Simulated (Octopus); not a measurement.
# A workflow on CH3FSn (SMILES [CH3][Sn][F]), part 3 of 4

Octopus 16.4. Earlier steps stand in the parts before.

## Step 4: Energy and forces at PZ81 LDA (scalar, in the pseudopotentials, pseudodojo_pbe potentials, box margin 4 angstrom, extra states 0, grid spacing 0.15 angstrom, mix field default) (run 5)

Run with:

```console
$ OMP_NUM_THREADS=1 octopus > gs.log
```

Output:

```text
Version                : 16.4
************************** Calculation Mode **************************
Input: [CalculationMode = gs]
Input: [SpinComponents = unpolarized]
******************************* Space ********************************
Octopus will run in 3 dimension(s).
Octopus will treat the system as periodic in 0 dimension(s).
Input: [AllElectronType = no]
Input: [PseudopotentialSet = pseudodojo_pbe]
Reading Coordinates from Coordinates block
****************************** Species *******************************
  Species 'C'
    type             : pseudopotential
    file format      : UPF2
    valence charge   : 4.0
    atomic number    :   6
    form on file     : kleinman-bylander
    lmax             : 1
    llocal           : -1
    projectors per l : 2
    total projectors : 4
    application form : kleinman-bylander
    orbitals         :  4
    bound orbitals   :  4
  Species 'Sn'
    type             : pseudopotential
    file format      : UPF2
    valence charge   : 14.0
    atomic number    :  50
    form on file     : kleinman-bylander
    lmax             : 2
    llocal           : -1
    projectors per l : 2
    total projectors : 6
    application form : kleinman-bylander
    orbitals         :  9
    bound orbitals   :  9
  Species 'F'
    type             : pseudopotential
    file format      : UPF2
    valence charge   : 7.0
    atomic number    :   9
    form on file     : kleinman-bylander
    lmax             : 2
    llocal           : -1
    projectors per l : 2
    total projectors : 6
    application form : kleinman-bylander
    orbitals         :  4
    bound orbitals   :  4
  Species 'H'
    type             : pseudopotential
    file format      : UPF2
    valence charge   : 1.0
    atomic number    :   1
    form on file     : kleinman-bylander
    lmax             : 1
    llocal           : -1
    projectors per l : 2
    total projectors : 4
    application form : kleinman-bylander
    orbitals         :  1
    bound orbitals   :  1
***************************** Symmetries *****************************
Symmetry elements :
Symmetry group    : C1
Input: [CurvMethod = curv_affine]
Input: [DerivativesStencil = stencil_star]
Input: [SmearingFunction = semiconducting]
Input: [SymmetrizeDensity = no]
******************************* States *******************************
Total electronic charge  =       28.000
Number of states         =       14
States block-size        =        4
************************** Parallelization ***************************
Info: Octopus will run in *serial*
******************************** Grid ********************************
Simulation Box:
  Type = minimum
  Radius  [A] =   4.000
Main mesh:
  Spacing [A] = ( 0.150, 0.150, 0.150)    volume/point [A^3] =      0.00337
  # inner mesh =     170172
  # total mesh =     227636
  Grid Cutoff [eV] =  1671.245006    Grid Cutoff [Ry] =   122.834253
Input: [StatesPack = yes]
** Warning:
**   The XCFunctional that you selected does not match the one used
**   to generate the pseudopotentials.
Input: [StatesOrthogonalization = cholesky_serial]
**************************** Theory Level ****************************
Input: [TheoryLevel = kohn_sham]
Exchange-correlation:
  Exchange
    Slater exchange (LDA)
  Correlation
    Perdew & Zunger (Modified) (LDA)
****************************** Hartree *******************************
Input: [DressedOrbitals = no]
The chosen Poisson solver is 'interpolating scaling functions'
Input: [FilterPotentials = filter_TS]
Info: Pseudopotential for C
  Radii for localized parts:
    local part     =  1.2 A
    non-local part =  1.0 A
    orbitals       =  4.8 A
Info: Pseudopotential for Sn
  Radii for localized parts:
    local part     =  1.4 A
    non-local part =  1.5 A
    orbitals       =  6.2 A
Info: Pseudopotential for F
  Radii for localized parts:
    local part     =  1.2 A
    non-local part =  1.2 A
    orbitals       =  3.5 A
Info: Pseudopotential for H
  Radii for localized parts:
    local part     =  1.0 A
    non-local part =  0.8 A
    orbitals       =  4.6 A
Input: [RelativisticCorrection = non_relativistic]
Input: [DFTULevel = dft_u_none]
Input: [MagneticConstrain = 0]
****************** Approximate memory requirements *******************
Mesh
  global  :       1.7 MiB
  local   :       6.9 MiB
  total   :       8.7 MiB
States
  real    :      24.3 MiB (par_kpoints + par_states + par_domains)
  complex :      48.6 MiB (par_kpoints + par_states + par_domains)
Info: Generating external potential
      done.
Input: [InteractionTiming = timing_exact]
Info: Octopus initialization completed.
Info: Starting calculation mode.
Info: Allocating ground state wave-functions
      Block       1 contains       4 states:       1 -       4
      Block       2 contains       4 states:       5 -       8
      Block       3 contains       4 states:       9 -      12
      Block       4 contains       2 states:      13 -      14
Info: Ground-state allocation done.
**************************** Eigensolver *****************************
Input: [Eigensolver = cg]
Input: [Preconditioner = pre_filter]
Input: [PreconditionerFilterFactor = 0.5000]
Input: [SubspaceDiagonalization = standard]
Input: [MixField = potential] (what to mix during SCF cycles)
Input: [MixingScheme = broyden]
Info: Mixing uses    4 steps and restarts after   20 steps.
Input: [LCAOStart = lcao_states]
Input: [LCAOScaleFactor = 1.000]
Input: [LCAOMaximumOrbitalRadius = 10.58 A]
Info: Double-precision storage for     6 extra orbitals will be allocated.
Info: Unnormalized total charge =     27.991072
Info: Renormalized total charge =     28.000000
Info: Setting up Hamiltonian.
Info: Performing initial LCAO calculation with     20 orbitals.
Info: Getting Hamiltonian matrix elements.
Eigenvalues [eV]
 #st  Spin   Eigenvalue      Occupation
   1   --   -31.430208       2.000000
   2   --   -26.044923       2.000000
   3   --   -25.932534       2.000000
   4   --   -25.868923       2.000000
   5   --   -25.827979       2.000000
   6   --   -25.717366       2.000000
   7   --   -20.960152       2.000000
   8   --   -14.070145       2.000000
   9   --   -13.525876       2.000000
  10   --   -13.435801       2.000000
  11   --   -12.242254       2.000000
  12   --   -12.173456       2.000000
  13   --   -11.430116       2.000000
  14   --    -7.696866       2.000000
Info: Ground-state restart information will be written to 'restart/gs'.
Info: SCF using real wavefunctions.
Info: Starting SCF iteration.
*********************** SCF CYCLE ITER #    1 ************************
 etot  = -3.13856805E+03 abs_ev   =  6.88E+00 rel_ev   =  1.27E-02
 ediff =        1.15E+02 abs_dens =  3.95E+00 rel_dens =  1.41E-01
Converged eigenvectors: 0
#  State  Eigenvalue [eV]  Occupation    Error
      1      -31.473109    2.000000   ( 1.8E-02)
      2      -26.075157    2.000000   ( 1.6E-02)
      3      -25.947206    2.000000   ( 1.4E-02)
      4      -25.879705    2.000000   ( 1.1E-02)
      5      -25.839430    2.000000   ( 1.3E-02)
      6      -25.728897    2.000000   ( 1.1E-02)
      7      -21.789725    2.000000   ( 1.2E-01)
      8      -14.474493    2.000000   ( 8.4E-02)
      9      -14.284130    2.000000   ( 9.6E-02)
     10      -14.147414    2.000000   ( 8.5E-02)
     11      -12.352009    2.000000   ( 3.2E-02)
     12      -12.245795    2.000000   ( 2.2E-02)
     13      -11.654832    2.000000   ( 4.8E-02)
     14       -7.904591    2.000000   ( 6.2E-02)
                                                                     ^
*********************** SCF CYCLE ITER #    2 ************************
 etot  = -3.06421245E+03 abs_ev   =  3.75E+01 rel_ev   =  7.46E-02
 ediff =        2.73E+00 abs_dens =  1.35E+00 rel_dens =  4.82E-02
Converged eigenvectors: 0
#  State  Eigenvalue [eV]  Occupation    Error
      1      -28.962915    2.000000   ( 3.2E-02)
      2      -26.459429    2.000000   ( 1.6E-02)
      3      -26.435464    2.000000   ( 3.6E-03)
      4      -26.377253    2.000000   ( 3.4E-03)
      5      -26.348199    2.000000   ( 4.0E-03)
      6      -25.941978    2.000000   ( 9.7E-03)
      7      -18.803103    2.000000   ( 2.3E-02)
      8      -12.686745    2.000000   ( 7.0E-02)
      9      -11.641181    2.000000   ( 6.7E-02)
     10      -11.524155    2.000000   ( 2.1E-02)
     11       -9.864575    2.000000   ( 2.4E-02)
     12       -9.706368    2.000000   ( 2.7E-02)
     13       -9.428555    2.000000   ( 3.2E-02)
     14       -6.888596    2.000000   ( 2.2E-02)
                                                                     ^
[eigenvalue tables of the cycles between left out]
*********************** SCF CYCLE ITER #    3 ************************
 etot  = -3.01427732E+03 abs_ev   =  2.34E+01 rel_ev   =  4.89E-02
 ediff =        1.84E+00 abs_dens =  9.76E-01 rel_dens =  3.48E-02
*********************** SCF CYCLE ITER #    4 ************************
 etot  = -3.02629758E+03 abs_ev   =  2.64E+00 rel_ev   =  5.49E-03
 ediff =        4.42E-01 abs_dens =  3.51E-01 rel_dens =  1.25E-02
*********************** SCF CYCLE ITER #    5 ************************
 etot  = -3.01489602E+03 abs_ev   =  9.48E+00 rel_ev   =  2.01E-02
 ediff =        4.19E-01 abs_dens =  1.32E-01 rel_dens =  4.71E-03
*********************** SCF CYCLE ITER #    6 ************************
 etot  = -3.01388950E+03 abs_ev   =  7.58E-01 rel_ev   =  1.60E-03
 ediff =        3.70E-02 abs_dens =  6.07E-02 rel_dens =  2.17E-03
*********************** SCF CYCLE ITER #    7 ************************
 etot  = -3.01465268E+03 abs_ev   =  5.61E-01 rel_ev   =  1.19E-03
 ediff =        2.80E-02 abs_dens =  1.83E-02 rel_dens =  6.54E-04
*********************** SCF CYCLE ITER #    8 ************************
 etot  = -3.01464680E+03 abs_ev   =  7.88E-02 rel_ev   =  1.66E-04
 ediff =        2.16E-04 abs_dens =  4.06E-03 rel_dens =  1.45E-04
*********************** SCF CYCLE ITER #    9 ************************
 etot  = -3.01482612E+03 abs_ev   =  1.01E-01 rel_ev   =  2.14E-04
 ediff =        6.59E-03 abs_dens =  2.55E-03 rel_dens =  9.12E-05
*********************** SCF CYCLE ITER #   10 ************************
 etot  = -3.01483039E+03 abs_ev   =  3.16E-02 rel_ev   =  6.67E-05
 ediff =        1.57E-04 abs_dens =  1.53E-03 rel_dens =  5.46E-05
*********************** SCF CYCLE ITER #   11 ************************
 etot  = -3.01482671E+03 abs_ev   =  4.53E-03 rel_ev   =  9.58E-06
 ediff =        1.35E-04 abs_dens =  2.85E-04 rel_dens =  1.02E-05
*********************** SCF CYCLE ITER #   12 ************************
 etot  = -3.01482738E+03 abs_ev   =  2.35E-03 rel_ev   =  4.97E-06
 ediff =        2.49E-05 abs_dens =  2.43E-04 rel_dens =  8.69E-06
*********************** SCF CYCLE ITER #   13 ************************
 etot  = -3.01482583E+03 abs_ev   =  9.51E-04 rel_ev   =  2.01E-06
 ediff =        5.72E-05 abs_dens =  6.58E-05 rel_dens =  2.35E-06
*********************** SCF CYCLE ITER #   14 ************************
 etot  = -3.01482439E+03 abs_ev   =  5.10E-04 rel_ev   =  1.08E-06
 ediff =        5.28E-05 abs_dens =  3.40E-05 rel_dens =  1.21E-06
*********************** SCF CYCLE ITER #   15 ************************
 etot  = -3.01482457E+03 abs_ev   =  4.53E-05 rel_ev   =  9.57E-08
 ediff =        6.59E-06 abs_dens =  1.16E-05 rel_dens =  4.14E-07
Converged eigenvectors: 0
#  State  Eigenvalue [eV]  Occupation    Error
      1      -28.049047    2.000000   ( 2.1E-07)
      2      -25.972992    2.000000   ( 1.4E-06)
      3      -25.917297    2.000000   ( 3.9E-07)
      4      -25.820894    2.000000   ( 1.0E-06)
      5      -25.640970    2.000000   ( 1.2E-06)
      6      -25.225982    2.000000   ( 8.4E-07)
      7      -16.919019    2.000000   ( 1.4E-06)
      8      -11.791228    2.000000   ( 1.3E-07)
      9       -9.824240    2.000000   ( 4.3E-07)
     10       -9.766885    2.000000   ( 1.7E-07)
     11       -8.786545    2.000000   ( 2.3E-07)
     12       -8.759975    2.000000   ( 7.7E-08)
     13       -8.406202    2.000000   ( 2.3E-07)
     14       -5.748383    2.000000   ( 1.8E-06)
                                                                     ^
*********************** SCF CYCLE ITER #   16 ************************
 etot  = -3.01482474E+03 abs_ev   =  1.63E-04 rel_ev   =  3.44E-07
 ediff =        6.35E-06 abs_dens =  6.56E-06 rel_dens =  2.34E-07
Converged eigenvectors: 0
#  State  Eigenvalue [eV]  Occupation    Error
      1      -28.049054    2.000000   ( 1.1E-07)
      2      -25.973002    2.000000   ( 1.2E-06)
      3      -25.917307    2.000000   ( 3.0E-07)
      4      -25.820902    2.000000   ( 9.8E-07)
      5      -25.640972    2.000000   ( 1.1E-06)
      6      -25.225987    2.000000   ( 8.0E-07)
      7      -16.919025    2.000000   ( 1.0E-06)
      8      -11.791232    2.000000   ( 1.1E-07)
      9       -9.824241    2.000000   ( 3.8E-07)
     10       -9.766891    2.000000   ( 2.1E-07)
     11       -8.786553    2.000000   ( 2.3E-07)
     12       -8.759978    2.000000   ( 1.1E-07)
     13       -8.406209    2.000000   ( 1.3E-07)
     14       -5.748387    2.000000   ( 1.1E-06)
                                                                     ^
Info: SCF converged in   16 iterations
** Warning:
**   Some of the states are not fully converged!
Info: Number of matrix-vector products:       3367
Octopus emitted 2 warnings.
```

Wall time 52 s (1 thread of Intel Xeon Platinum 8488C (Sapphire Rapids), shared host); peak memory 0.18 GiB.

(Part 3 of 4 ends here.)
